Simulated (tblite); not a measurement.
# C4H13BrGeSi: the cost of one run

The runs use tblite 0.8.0 and PySCF 2.14.0, with density-fitted response routines of our own; the level of theory stands in each step. All values are computed, except where a source is named. Atoms count from 0, in the outputs and in this text.

### Step 1. The starting structure

20 atoms, charge 0, multiplicity 1; geometry from: force field or distance geometry start.

Bonds of the start (Å): C0–Si1 1.86, Si1–C2 1.86, Si1–C3 1.88, C3–C4 1.51, C4–Ge5 1.93, Ge5–Br6 2.32, C0–H7 1.10, C0–H8 1.12, C0–H9 1.10, Si1–H10 1.48, C2–H11 1.13, C2–H12 1.09, C2–H13 1.13, C3–H14 1.10, C3–H15 1.12, C4–H16 1.12, C4–H17 1.12, Ge5–H18 1.55, Ge5–H19 1.56.

### Step 2. Geometry optimisation with GFN2-xTB

The job: settings as JSON, then the geometry in Å.

```
{"job": {"kind": "relax", "xc": "GFN2-xTB", "basis": "xTB"}, "charge": 0, "multiplicity": 1}
C     -1.898000     1.477300    -0.601000
Si    -1.233300    -0.213500    -0.193400
C     -2.335900    -1.085800     1.028500
C      0.492800     0.074300     0.484900
C      1.404700    -0.322400    -0.657600
Ge     3.283000    -0.133600    -0.275700
Br     3.702300     0.730900     1.832000
H     -1.777800     1.696300    -1.668600
H     -1.296000     2.238800    -0.043300
H     -2.957600     1.532300    -0.303800
H     -1.140100    -1.065900    -1.397600
H     -3.207700    -0.393300     1.247400
H     -1.786600    -1.344100     1.936600
H     -2.748200    -2.033400     0.580900
H      0.658000     1.132000     0.730200
H      0.669400    -0.524000     1.416700
H      1.175700     0.365300    -1.508800
H      1.134600    -1.378400    -0.898100
H      3.926800    -1.539500    -0.364200
H      3.928600     0.797400    -1.348100
```

Command:

```console
OMP_NUM_THREADS=1 python probes_run.py task.json out
```

This one command runs all jobs of the session in turn.

Q: Estimate the wall time and peak memory of this first job on 1 thread of Arm Neoverse V1, shared host.

About 1.8 s, with a peak of 0.18 GiB.
